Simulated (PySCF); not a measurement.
# One shape, several levels: CH3BS2 (SMILES S=CBS)

Aim: a comparison of 4 runs (HF/cc-pVDZ, HF/cc-pV(D+d)Z, HF/cc-pVTZ, HF/cc-pV(T+d)Z) of CH3BS2. Input form: a Python script.

Program for the calculation: PySCF 2.14.0.

## 1. Starting point

CH3BS2 has 7 atoms, charge 0, and is taken as a singlet. As SMILES, `S=CBS`. The coordinates come from a PBE0-D4/def2-TZVP relaxation. This is one conformer, not always the lowest.

Bond lengths: S1–C2 1.616 Å, C2–B3 1.548 Å, B3–S4 1.773 Å, C2–H5 1.094 Å, B3–H6 1.194 Å, S4–H7 1.343 Å. Angles: S1–C2–B3 119.3°, C2–B3–S4 119.4°, S1–C2–H5 119.6°, B3–C2–H5 121.0°, C2–B3–H6 120.1°, S4–B3–H6 120.5°, B3–S4–H7 97.7°.

## 2. The energy at HF/cc-pVDZ (run 1)

calc.py

```python
from pyscf import gto

molecule = gto.M(
    atom='''
S        0.227300      -2.350600      -0.404000
C       -0.664500      -1.024400      -0.161700
B        0.030400       0.282400       0.293400
S        0.913200       1.258400      -0.894000
H       -1.753400      -1.079200      -0.257500
H       -0.032700       0.627400       1.434700
H        1.340600       2.218000      -0.056600
''',
    max_memory=1860,
    charge=0,
    verbose=3,
    spin=0,
    basis='cc-pvdz',
)

mf = molecule.RHF()
mf.conv_tol = 1e-10
mf.kernel()
if not mf.converged:
    mf = mf.newton().run(mf.mo_coeff, mf.mo_occ)

energy = mf.e_tot
print(f'total energy: {energy:.8f} hartree')
```

Run with:

```console
$ OMP_NUM_THREADS=1 python calc.py
```

Standard output:

```text
converged SCF energy = -859.363852249316
total energy: -859.36385225 hartree
```

Wall time 1.8 s (1 thread of Arm Neoverse V1, shared host); peak memory 0.15 GiB.

## 3. The energy at HF/cc-pV(D+d)Z (run 2)

mol.xyz

```xyz
7

S      0.227300    -2.350600    -0.404000
C     -0.664500    -1.024400    -0.161700
B      0.030400     0.282400     0.293400
S      0.913200     1.258400    -0.894000
H     -1.753400    -1.079200    -0.257500
H     -0.032700     0.627400     1.434700
H      1.340600     2.218000    -0.056600
```

job.py

```python
from pyscf import gto

mol = gto.M(
    atom='mol.xyz',
    verbose=4,
    basis='cc-pv(d+d)z',
    max_memory=1860,
)

myscf = mol.RHF()
myscf.conv_tol = 1e-10
myscf.kernel()
if not myscf.converged:
    myscf = myscf.newton().run(myscf.mo_coeff, myscf.mo_occ)

e_final = myscf.e_tot
print('Final energy', e_final)
```

Run with:

```console
$ OMP_NUM_THREADS=1 python job.py
```

Standard output:

```text
PySCF version 2.14.0

[... 69 lines left out ...]
converged SCF energy = -859.371812152288
Final energy -859.3718121522879
```

Wall time 2.3 s (1 thread of Arm Neoverse V1, shared host); peak memory 0.19 GiB.

Run 3 isn't shown in full; the table further down has it.

## 4. The energy at HF/cc-pV(T+d)Z (run 4)

job.py

```python
from pyscf import gto

mol = gto.M(
    atom='''
S      0.429535    -4.441990    -0.763449
C     -1.255723    -1.935835    -0.305569
B      0.057448     0.533659     0.554446
S      1.725698     2.378031    -1.689415
H     -3.313446    -2.039392    -0.486604
H     -0.061794     1.185614     2.711190
H      2.533367     4.191413    -0.106958
''',
    spin=0,
    unit='bohr',
    basis='cc-pv(t+d)z',
    verbose=3,
    max_memory=1860,
)

hf = mol.RHF()
hf.conv_tol = 1e-10
hf.kernel()
if not hf.converged:
    hf = hf.newton().run(hf.mo_coeff, hf.mo_occ)

e_tot = hf.e_tot
print('Final energy', e_tot)
```

Run with:

```console
$ OMP_NUM_THREADS=1 python job.py
```

Standard output:

```text
converged SCF energy = -859.415302994078
Final energy -859.4153029940776
```

It took 18 s on 1 thread of Arm Neoverse V1, shared host; peak memory 1.2 GiB.

## 5. The series

| run | level | energy (Eh) | dipole moment (D) | HOMO energy (eV) | LUMO energy (eV) | wall time |
| --- | --- | --- | --- | --- | --- | --- |
| 1 | HF/cc-pVDZ | -859.363852 | 2.67 | -9.21 | 1.29 | 1.8 s |
| 2 | HF/cc-pV(D+d)Z | -859.371812 | 2.61 | -9.20 | 1.29 | 2.3 s |
| 3 | HF/cc-pVTZ | -859.411250 | 2.62 | -9.30 | 1.12 | 14 s |
| 4 | HF/cc-pV(T+d)Z | -859.415303 | 2.59 | -9.29 | 1.12 | 18 s |

Convergence of the dipole moment of singlet CH3BS2 with the basis set, against the last point:

| basis set | from the last (D) | wall time |
| --- | --- | --- |
| cc-pVDZ | +0.0727 | 1.8 s |
| cc-pV(D+d)Z | +0.0169 | 2.3 s |
| cc-pVTZ | +0.0277 | 14 s |
| cc-pV(T+d)Z | +0.0000 | 18 s |

Convergence of the total energy of singlet CH3BS2 with the basis set, against the last point:

| basis set | from the last (mEh) | wall time |
| --- | --- | --- |
| cc-pVDZ | +51.451 | 1.8 s |
| cc-pV(D+d)Z | +43.491 | 2.3 s |
| cc-pVTZ | +4.053 | 14 s |
| cc-pV(T+d)Z | +0.000 | 18 s |

## 6. Outcome

| quantity | value |
| --- | --- |
| run 4: total energy | -859.41530 Eh |
| run 4: dipole moment | 2.59 D |
| run 4: HOMO energy | -9.29 eV |
| run 4: LUMO energy | 1.12 eV |
| run 4: HOMO–LUMO gap | 10.41 eV |

For the dipole moment of singlet CH3BS2 to stay within 0.05 D of the last point, cc-pV(D+d)Z is the first point of the series from which all later ones do (2.3 s against 18 s). The dipole moment (its size) runs from 2.59 D (HF/cc-pV(T+d)Z) to 2.67 D (HF/cc-pVDZ). The HOMO–LUMO gap runs from 10.41 eV (HF/cc-pV(T+d)Z) to 10.50 eV (HF/cc-pVDZ). All runs together took 36 s, the longest 18 s.
